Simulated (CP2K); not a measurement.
# C2H2F2Si (SMILES C#C[SiH](F)F): PM3

Aim: the energy change on altering one bond length of C2H2F2Si at PM3, from 2 runs. 

The results are computed with CP2K 2026.2.

3 further runs of the same task are left out: 2 that didn't finish, 1 set aside as unsound or not needed.

## (1) The molecule

C2H2F2Si: 7 atoms, total charge 0, spin state singlet. As SMILES, `C#C[SiH](F)F`. The shape is that of a PBE0-D4/def2-TZVP optimisation.

Bond lengths: C1–C2 1.205 Å, C2–Si3 1.807 Å, Si3–F4 1.582 Å, Si3–F5 1.582 Å, C1–H6 1.067 Å, Si3–H7 1.469 Å. Angles: C1–C2–Si3 177.5°, C2–Si3–F4 109.1°, C2–Si3–F5 109.1°, F4–Si3–F5 107.6°, C2–C1–H6 179.6°, C2–Si3–H7 112.9°, F4–Si3–H7 109.0°, F5–Si3–H7 109.0°.

## (2) Energy and forces at PM3

Input file molecule.inp:

```
&GLOBAL
  PROJECT molecule
  RUN_TYPE ENERGY_FORCE
  PRINT_LEVEL MEDIUM
&END

&FORCE_EVAL
  METHOD QUICKSTEP
  &DFT
    CHARGE 0
    MULTIPLICITY 1
    &QS
      METHOD PM3
      EPS_DEFAULT 1.0E-10
      &SE
        &COULOMB
          CUTOFF [angstrom] 50
          RC_RANGE [angstrom] 0
        &END
        &EXCHANGE
          CUTOFF [angstrom] 50
          RC_RANGE [angstrom] 0
        &END
      &END
    &END
    &POISSON
      PERIODIC NONE
      POISSON_SOLVER ANALYTIC
    &END
    &SCF
      SCF_GUESS ATOMIC
      EPS_SCF 1.0E-06
      MAX_SCF 80
      &DIAGONALIZATION
        ALGORITHM STANDARD
      &END
      &MIXING
        METHOD DIRECT_P_MIXING
        ALPHA 0.4
      &END
    &END
    &PRINT
      &MOMENTS
        PERIODIC F
        REFERENCE COM
        MAX_MOMENT 1
      &END
      &MO ON
        ENERGIES T
        OCCUPATION_NUMBERS T
        NDIGITS 6
        &EACH
          QS_SCF 0
        &END
        ADD_LAST NUMERIC
      &END
      &HIRSHFELD OFF
      &END
    &END
  &END
  &SUBSYS
    &CELL
      ABC [angstrom] 12.2 13.2 14.7
      PERIODIC NONE
    &END
    &COORD
      SCALED T
      C    0.47775000   0.58475379   0.59586054
      C    0.47602869   0.54185985   0.52351361
      Si   0.47979918   0.47708712   0.41522789
      F    0.40854508   0.37723106   0.42164966
      F    0.42622541   0.54717045   0.34011224
      H    0.47868443   0.62276894   0.65988776
      H    0.59145492   0.45017045   0.38666327
    &END
  &END
  &PRINT
    &FORCES ON
    &END
  &END
&END
```

Launch:

```
$ OMP_NUM_THREADS=1 cp2k.psmp molecule.inp > molecule.out
```

Log:

```text
CP2K| version string:                                       CP2K version 2026.2
[...]
 GLOBAL| Method name                                                        CP2K
[...]
 GLOBAL| Run type                                                   ENERGY_FORCE
[...]
                             - Atoms:                                          7
[...]
                             - Spherical basis functions:                     22
[...]
 Number of electrons:                                                         28
[...]
     1 P_Mix/Diag. 0.40E+00    0.0     0.96847222       -40.1475410240 -4.01E+01
[...]
    16 DIIS/Diag.  0.52E-07    0.0     0.00000007       -44.9511584406 -1.09E-11
  *** SCF run converged in    16 steps ***
  Core-core repulsion energy [eV]:                           1567.21707365503403
  Core Hamiltonian energy [eV]:                             -2071.72839651317690
  Two-electron integral energy [eV]:                        -1437.34380853221660
  Electronic energy [eV]:                                   -2790.40030077928532
  Total energy [eV]:                                        -1223.18322712425129
  Atomic reference energy [eV]:                              1217.10725374729259
  Heat of formation [kcal/mol]:                              -140.11528578600866
[...]
 SE_DIPOLE| Moment [Debye]         -1.17471945      -0.27136169      -0.72026098
 SE_DIPOLE| Derivative [a.u.]       0.00000000       0.00000000       0.00000000
 ENERGY| Total FORCE_EVAL ( QS ) energy [hartree]            -44.951158440607500
 FORCES| Atomic forces [hartree/bohr]
 FORCES|   Atom     x               y               z               |f|
 FORCES|      1 -1.63200581E-03 -9.38364672E-03 -1.78618313E-02   2.02425613E-02
 FORCES|      2  5.16531640E-03  3.13633379E-03  6.81005500E-03   9.10461049E-03
 FORCES|      3 -1.21115355E-03  1.02762133E-02  1.89043187E-02   2.15508867E-02
 FORCES|      4 -8.30559054E-03 -6.47403159E-03 -5.66494832E-04   1.05459393E-02
 FORCES|      5 -7.24707260E-03  4.25757087E-03 -6.27887576E-03   1.04914847E-02
 FORCES|      6  4.47906361E-05 -9.26713345E-04 -1.72526248E-03   1.95891155E-03
 FORCES|      7  1.31857155E-02 -8.85726301E-04  7.18090716E-04   1.32349257E-02
 FORCES| Sum     1.49186219E-16  2.22044605E-16  2.63677968E-16
 FORCES| Total atomic force                                       3.75614704E-16
[...]
```

Wall time 0.99 s (1 thread of Intel Xeon 6975P-C (Granite Rapids), shared host); peak memory 0.18 GiB.

## (3) The distorted shape at the same level

Input file job.inp:

```
&FORCE_EVAL
    METHOD QS
    &DFT
        &QS
            METHOD PM3
            EPS_DEFAULT 1.0E-10
            &SE
                &COULOMB
                    CUTOFF [angstrom] 50
                    RC_RANGE [angstrom] 0
                &END COULOMB
                &EXCHANGE
                    CUTOFF [angstrom] 50
                    RC_RANGE [angstrom] 0
                &END EXCHANGE
            &END SE
        &END QS
        &POISSON
            PERIODIC NONE
            POISSON_SOLVER ANALYTIC
        &END POISSON
        &SCF
            SCF_GUESS ATOMIC
            EPS_SCF 1.0E-06
            MAX_SCF 80
            &DIAGONALIZATION
                ALGORITHM STANDARD
            &END DIAGONALIZATION
            &MIXING
                METHOD DIRECT_P_MIXING
                ALPHA 0.4
            &END MIXING
        &END SCF
        &PRINT
            &MOMENTS
                PERIODIC F
                REFERENCE COM
                MAX_MOMENT 1
            &END MOMENTS
            &MO ON
                ENERGIES T
                OCCUPATION_NUMBERS T
                NDIGITS 6
                &EACH
                    QS_SCF 0
                &END EACH
                ADD_LAST NUMERIC
            &END MO
            &HIRSHFELD OFF
            &END HIRSHFELD
        &END PRINT
    &END DFT
    &SUBSYS
        &CELL
            ABC 13 13.2 14.7
            PERIODIC NONE
        &END CELL
        &COORD
            SCALED T
            C    0.44768381   0.58475379   0.59586054
            C    0.44606842   0.54185985   0.52351361
            Si   0.44960688   0.47708712   0.41522789
            F    0.38273765   0.37723106   0.42164966
            F    0.39932996   0.54717045   0.34011224
            H    0.44856073   0.62276894   0.65988776
            H    0.61726235   0.43402045   0.36952449
        &END COORD
    &END SUBSYS
    &PRINT
        &FORCES ON
        &END FORCES
    &END PRINT
&END FORCE_EVAL

&GLOBAL
    PROJECT job
    RUN_TYPE ENERGY_FORCE
    PRINT_LEVEL MEDIUM
&END GLOBAL
```

Launch:

```
$ OMP_NUM_THREADS=1 cp2k.psmp -i job.inp -o job.out
```

Log:

```text
CP2K| version string:                                       CP2K version 2026.2
[...]
 GLOBAL| Method name                                                        CP2K
[...]
 GLOBAL| Run type                                                   ENERGY_FORCE
[...]
                             - Atoms:                                          7
[...]
                             - Spherical basis functions:                     22
[...]
 Number of electrons:                                                         28
[...]
     1 P_Mix/Diag. 0.40E+00    0.0     0.96129317       -40.1973165998 -4.02E+01
[...]
    16 DIIS/Diag.  0.34E-07    0.0     0.00000007       -44.8604678753 -5.71E-12
  *** SCF run converged in    16 steps ***
  Core-core repulsion energy [eV]:                           1540.26564271456300
  Core Hamiltonian energy [eV]:                             -2068.64921213219668
  Two-electron integral energy [eV]:                        -1384.66368384171824
  Electronic energy [eV]:                                   -2760.98105405305569
  Total energy [eV]:                                        -1220.71541133849269
  Atomic reference energy [eV]:                              1217.10725374729259
  Heat of formation [kcal/mol]:                               -83.20609730930465
[...]
 SE_DIPOLE| Moment [Debye]         -0.72740939      -0.40738660      -0.89434762
 SE_DIPOLE| Derivative [a.u.]       0.00000000       0.00000000       0.00000000
 ENERGY| Total FORCE_EVAL ( QS ) energy [hartree]            -44.860467875262948
 FORCES| Atomic forces [hartree/bohr]
 FORCES|   Atom     x               y               z               |f|
 FORCES|      1 -1.72583278E-03 -9.10654511E-03 -1.73600777E-02   1.96794298E-02
 FORCES|      2  8.49157904E-03  5.57186607E-04  2.58170505E-03   8.89283827E-03
 FORCES|      3  4.97487728E-02 -2.68212276E-03  3.82085311E-03   4.99673203E-02
 FORCES|      4  1.39293756E-03 -2.66104658E-03 -2.96022893E-03   4.21715535E-03
 FORCES|      5  1.55610466E-03 -1.23544420E-03 -3.70020564E-03   4.19991736E-03
 FORCES|      6 -2.24293527E-05 -8.50171305E-04 -1.59410364E-03   1.80678188E-03
 FORCES|      7 -5.94411319E-02  1.59781433E-02  1.92120577E-02   6.44798603E-02
 FORCES| Sum    -4.44089210E-16  2.49800181E-16  1.04083409E-16
 FORCES| Total atomic force                                       5.20046837E-16
[...]
```

Wall time 1 s (1 thread of Intel Xeon 6975P-C (Granite Rapids), shared host); peak memory 0.18 GiB.

## (4) Results

Level: PM3.

| quantity | value |
| --- | --- |
| first shape: total energy | -44.95116 Eh |
| first shape: dipole moment | 1.40 D |
| first shape: HOMO energy | -10.79 eV |
| first shape: heat of formation at this unrelaxed shape | -140.1 kcal/mol |
| first shape: largest force on an atom | 1.108 eV/Å |
| distorted shape: total energy | -44.86047 Eh |
| distorted shape: dipole moment | 1.22 D |
| distorted shape: HOMO energy | -9.47 eV |
| distorted shape: heat of formation at this unrelaxed shape | -83.2 kcal/mol |
| distorted shape: largest force on an atom | 3.316 eV/Å |
| energy change with the Si3–H7 bond stretched from 1.469 to 2.351 Å | 2.468 eV |

One bond (distorted shape) is far stretched, which a spin-restricted single reference describes badly. With the Si3–H7 bond stretched from 1.469 to 2.351 Å the energy rises by 2.47 eV (57 kcal/mol). The first shape isn't relaxed at this level, so the change isn't measured from a minimum. A restricted reference can't describe the breaking bond well at this length. The largest force (first shape) is 1.11 eV/Å: the shape isn't a stationary point for this species at this level.
